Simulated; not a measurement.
## C2H6ClNSi, SMILES C=N[SiH](C)Cl: vertical energies of changing the electron count, step by step

Computed with an electronic-structure code through its Python package.

Run as a notebook:

```python
import dft
from ase import Atoms
```

```python
def energy(molecule, charge=0, unpaired=0):
    calc = molecule.calculation().basis(gaussian="def2-SVPD").functional("PBE0")
    if charge:
        calc = calc.charge(charge)
    if unpaired:
        calc = calc.spin("collinear", total=unpaired)
    report = calc.run().report
    if report["published_state_doubts"]:
        print("  doubts:", report["published_state_doubts"])
    return report["free_energy_ev"]
```

```python
atoms = Atoms(["C", "N", "Si", "C", "Cl", "H", "H", "H", "H", "H", "H"], positions=[
    [-0.8897, 1.9753, -0.265],
    [-0.9907, 0.7315, -0.2395],
    [0.4757, -0.0832, 0.0867],
    [0.2567, -1.8774, -0.0139],
    [1.182, 0.397, 1.9525],
    [-1.8627, 2.6, -0.4879],
    [-0.0039, 2.6342, -0.1104],
    [1.5647, 0.3908, -0.8815],
    [1.0926, -2.4532, 0.2277],
    [-0.1742, -2.1665, -0.9823],
    [-0.5851, -2.2056, 0.7342],
])
molecule = dft.Crystal.molecule_from_ase(atoms)
```

```python
parent = energy(molecule, 0, 0)
cation = energy(molecule, 1, 1)
print(f"E(N)   = {parent:.5f} eV")
print(f"E(N-1) = {cation:.5f} eV  (1 unpaired)")
print(f"vertical ionisation energy {cation - parent:.3f} eV")
anion = energy(molecule, -1, 1)
print(f"E(N+1) = {anion:.5f} eV  (1 unpaired)")
print(f"vertical electron affinity {parent - anion:.3f} eV" + ("" if anion < parent else " (unbound in this basis)"))
print(f"fundamental gap IP - EA = {cation + anion - 2 * parent:.3f} eV")
```

    E(N)   = -24042.68678 eV
    E(N-1) = -24032.98608 eV  (1 unpaired)
    vertical ionisation energy 9.701 eV
    E(N+1) = -24042.25784 eV  (1 unpaired)
    vertical electron affinity -0.429 eV (unbound in this basis)
    fundamental gap IP - EA = 10.130 eV

At this unrelaxed geometry removing an electron costs 9.70 eV and an added one is unbound in this basis (by 0.43 eV).

What to keep in mind:
- These settings explore the input space; basis and method may be short of convergence.
- The geometry is a force-field or estimated start, not a minimum of this method, and the basis set is short of its limit. All parts are taken at fixed geometry, without zero-point energy. At an unrelaxed start these energies can be a whole eV from those at the minimum, and a small affinity can change sign.
- A negative electron affinity means that the anion is unbound here; its size hangs on the basis and tends to about zero as the basis grows, and so does its part in any gap built on it.
- It ran for 24 s on 1 thread of Intel(R) Xeon(R) 6975P-C (Granite Rapids), on a shared host, peak memory 0.59 GiB.

(Lines on the test bed's own set-up are left out of the output.)
